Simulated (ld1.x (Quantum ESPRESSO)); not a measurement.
# Sn: generating and testing an ultrasoft potential

Aim: build the potential from the settings below, then test how well it stands in for the atom: other configurations, scattering, ghost states and the plane-wave cutoff that it needs.

The numbers are computed with ld1.x (Quantum ESPRESSO) 7.5 (PBE, scalar-relativistic, spin-unpolarised reference atom).

### Step 1. Settings

The settings as typed:

| Item | Value |
| --- | --- |
| element | tin (Sn, Z = 50) |
| type | ultrasoft |
| frozen core | [Kr] |
| valence charge | 14 |
| reference configuration | 4d10 5s2 5p1 (charge +1) |
| partial waves | 5s (bound): rcut 1.80, rcutus 1.90 bohr; 5s channel at 3.5 Ry: rcut 1.80, rcutus 1.90 bohr; 5p (bound): rcut 1.45, rcutus 1.90 bohr; 5p channel at 0.2 Ry: rcut 1.45, rcutus 1.90 bohr; 4d (bound): rcut 1.15, rcutus 1.40 bohr; 4d channel at -0.65 Ry: rcut 1.15, rcutus 1.40 bohr |
| local potential | all-electron potential smoothed inside 1.45 bohr (lloc = -1) |
| core correction | Bessel-smoothed model core inside 1.15 bohr |
| augmentation charge | built from norm-conserving waves at rcut, not smoothed further |

The outer shells as boxes (Hund's rule for the drawing; the calculation is spin-unpolarised):

```
[Kr] core
4d [↑↓][↑↓][↑↓][↑↓][↑↓]
5s [↑↓]
5p [↑ ][  ][  ]
```

An earlier all-electron run gives the scale for the radii.

All-electron outer shells of the reference configuration (PBE, scalar-relativistic, ld1.x):

```tsv
shell	level (eV)	outermost node (bohr)	outermost maximum (bohr)
4s	-141.92	0.40	0.74
4p	-97.69	0.41	0.79
4d	-33.81	0.39	0.88
5s	-17.81	0.98	1.99
5p	-10.25	1.08	2.43
```

### Step 2. The generation run

Input file Sn.in:

```
 &input
   title='Sn', zed=50., rel=1, dft='PBE', iswitch=3,
   config='[Kr] 4d10 5s2 5p1',
   nld=3, rlderiv=2.05, eminld=-4.0, emaxld=5.0, deld=0.02
 /
 &inputp
   pseudotype=3, tm=.true., lloc=-1, rcloc=1.45,
   nlcc=.true., new_core_ps=.true., rcore=1.15,
   file_pseudopw='Sn.UPF', file_wfcaegen='ae.wfc', file_wfcncgen='nc.wfc', file_beta='beta', file_chi='chi', file_wfcusgen='us.wfc'
 /
6
5S  1  0   2.00   0.00  1.80  1.90  0.0
5S  1  0   0.00   3.50  1.80  1.90  0.0
5P  2  1   1.00   0.00  1.45  1.90  0.0
5P  2  1   0.00   0.20  1.45  1.90  0.0
4D  3  2  10.00   0.00  1.15  1.40  0.0
4D  3  2   0.00  -0.65  1.15  1.40  0.0
 &test
   configts(1)='4d10 5s2 5p1'
 /
```

Launch:

```sh
$ ld1.x < Sn.in > Sn.out
```

The output, Sn.out (without the banner and most projector matrices):

```text
     Program LD1 v.7.5
     --------------------------- All-electron run ----------------------------

     Sn
     scalar relativistic calculation

     atomic number is 50.00
     dft =PBE   lsd =0 sic =0 latt =0  beta=0.20 tr2=1.0E-14
     Exchange-correlation= PBE
                           (   1   4   3   4   0   0   0)
     mesh =1243 r(mesh) = 100.78374 a.u. xmin = -7.00 dx = 0.01250
     1 Ry =  13.60569312 eV, c = 137.03599908

     n l     nl                  e(Ry)          e(Ha)          e(eV)
     1 0     1S 1( 2.00)     -2133.1014     -1066.5507    -29022.3231
     2 0     2S 1( 2.00)      -322.5212      -161.2606     -4388.1240
     2 1     2P 1( 6.00)      -289.5826      -144.7913     -3939.9721
     3 0     3S 1( 2.00)       -62.7130       -31.3565      -853.2541
     3 1     3P 1( 6.00)       -51.9500       -25.9750      -706.8154
     4 0     4S 1( 2.00)       -10.4309        -5.2154      -141.9194
     4 1     4P 1( 6.00)        -7.1801        -3.5900       -97.6898
     3 2     3D 1(10.00)       -35.3843       -17.6922      -481.4282
     4 2     4D 1(10.00)        -2.4847        -1.2423       -33.8059
     5 0     5S 1( 2.00)        -1.3091        -0.6545       -17.8111
     5 1     5P 1( 1.00)        -0.7537        -0.3769       -10.2551

     final scf error:  3.1E-15 reached in  28 iterations

     Etot =  -12353.905608 Ry,   -6176.952804 Ha, -168083.448573 eV

     Ekin =   12898.688495 Ry,    6449.344248 Ha,  175495.597354 eV
     Encl =  -29845.860600 Ry,  -14922.930300 Ha, -406073.620316 eV
     Eh   =    4922.393313 Ry,    2461.196656 Ha,   66972.572842 eV
     Exc  =    -329.126816 Ry,    -164.563408 Ha,   -4477.998453 eV

     normalization and overlap integrals

     s(1S/1S) =  1.000000  <r> =   0.0291  <r2> =    0.0011  r(max) =   0.0188
     s(2S/2S) =  1.000000  <r> =   0.1255  <r2> =    0.0186  r(max) =   0.1054
     s(2P/2P) =  1.000000  <r> =   0.1096  <r2> =    0.0147  r(max) =   0.0853
     s(3S/3S) =  1.000000  <r> =   0.3393  <r2> =    0.1317  r(max) =   0.3090
     s(3P/3P) =  1.000000  <r> =   0.3377  <r2> =    0.1323  r(max) =   0.3013
     s(4S/4S) =  1.000000  <r> =   0.8186  <r2> =    0.7582  r(max) =   0.7412
     s(4P/4P) =  1.000000  <r> =   0.8858  <r2> =    0.8967  r(max) =   0.7890
     s(3D/3D) =  1.000000  <r> =   0.3146  <r2> =    0.1175  r(max) =   0.2498
     s(4D/4D) =  1.000000  <r> =   1.0964  <r2> =    1.4284  r(max) =   0.8829
     s(5S/5S) =  1.000000  <r> =   2.3063  <r2> =    6.0310  r(max) =   1.9897
     s(5P/5P) =  1.000000  <r> =   2.9046  <r2> =    9.6605  r(max) =   2.4302

     ------------------------ End of All-electron run ------------------------

     --------------------- Generating US pseudopotential ---------------------

      Generating local potential from pseudized AE potential:
      Matching radius rcloc =   1.4500

      Local pseudo, rcloc= 1.438 Estimated cut-off energy=    11.88 Ry

      Computing core charge for nlcc:

       r > 1.16 : true rho core
      Core charge pseudized with two Bessel functions
      Integrated core pseudo-charge :  12.24

      Wfc   5S  rcut= 1.800  Using Troullier-Martins method
      Wfc-us  5S rcutus= 1.893  Estimated cut-off energy=    12.14 Ry

      Wfc   5S  rcut= 1.800  Using Troullier-Martins method
      Wfc-us  5S rcutus= 1.893  Estimated cut-off energy=    20.60 Ry

      Wfc   5P  rcut= 1.438  Using Troullier-Martins method
      Wfc-us  5P rcutus= 1.893  Estimated cut-off energy=    19.60 Ry

      Wfc   5P  rcut= 1.438  Using Troullier-Martins method
      Wfc-us  5P rcutus= 1.893  Estimated cut-off energy=    20.66 Ry

      Wfc   4D  rcut= 1.148  Using Troullier-Martins method
      Wfc-us  4D rcutus= 1.402  Estimated cut-off energy=    59.67 Ry

      Wfc   4D  rcut= 1.148  Using Troullier-Martins method
      Wfc-us  4D rcutus= 1.402  Estimated cut-off energy=    74.17 Ry

     ------------------- End of pseudopotential generation -------------------

     [... the all-electron block is printed once more ...]


     Computing logarithmic derivative in   2.05289
     Computing logarithmic derivative in   2.05289
     Computing the partial wave expansion
     R is outside the sphere for l=    0 j= 0.00
     R is outside the sphere for l=    0 j= 0.00
     R is outside the sphere for l=    1 j= 0.00
     R is outside the sphere for l=    1 j= 0.00
     R is outside the sphere for l=    2 j= 0.00
     R is outside the sphere for l=    2 j= 0.00

     ---------------------- Testing the pseudopotential ----------------------

     Sn
     scalar relativistic calculation

     atomic number is 50.00   valence charge is 14.00
     dft =PBE   lsd =0 sic =0 latt =0  beta=0.20 tr2=1.0E-14
     mesh =1243 r(mesh) = 100.78374 xmin = -7.00 dx = 0.01250

     n l     nl             e AE (Ry)        e PS (Ry)    De AE-PS (Ry)
     3 2     4D   1(10.00)       -2.48469       -2.48469        0.00001
     1 0     5S   1( 2.00)       -1.30909       -1.30909        0.00000
     2 1     5P   1( 1.00)       -0.75374       -0.75374       -0.00000

     eps = 1.9E-16  iter =  4

     Etot =  -12353.905608 Ry,   -6176.952804 Ha, -168083.448573 eV
     Etotps =  -163.374851 Ry,     -81.687425 Ha,   -2222.828081 eV

     Ekin =      74.509514 Ry,      37.254757 Ha,    1013.753581 eV
     Encl =    -309.824639 Ry,    -154.912320 Ha,   -4215.378967 eV
     Ehrt =     111.987914 Ry,      55.993957 Ha,    1523.673190 eV
     Ecxc =     -48.839696 Ry,     -24.419848 Ha,    -664.497917 eV
     (Ecc =     -25.767987 Ry,     -12.883994 Ha,    -350.591330 eV)
     Epseu=       8.792057 Ry,       4.396029 Ha,     119.622032 eV

     ---------------------- End of pseudopotential test ----------------------
```

Run time: 2.2 s. Hardware: 1 thread, shared host. This counts the later configuration tests of the new file too.

Partial waves on a coarse radial grid (AE all-electron, PS pseudo):

```
r (bohr)    4d AE   4d PS
   0.095  -0.2754  0.0040
   0.190  -0.5413  0.0304
   0.285  -0.3967  0.0956
   0.380  -0.0343  0.2054
   0.475   0.3492  0.3534
   0.570   0.6592  0.5227
   0.665   0.8699  0.6899
   0.760   0.9883  0.8315
   0.855   1.0335  0.9291
   0.950   1.0271  0.9743
   1.045   0.9870  0.9691
   1.140   0.9270  0.9249
   1.235   0.8565  0.8577
   1.330   0.7822  0.7824
   1.425   0.7081  0.7081
   1.520   0.6368  0.6368
   1.615   0.5697  0.5697
   1.710   0.5078  0.5078
   1.805   0.4512  0.4512
   1.900   0.3999  0.3999
   1.995   0.3537  0.3537
   2.090   0.3123  0.3123
   2.185   0.2754  0.2754
   2.280   0.2425  0.2425
   2.375   0.2133  0.2133
   2.470   0.1875  0.1875
```

[end of part 1 of 2]
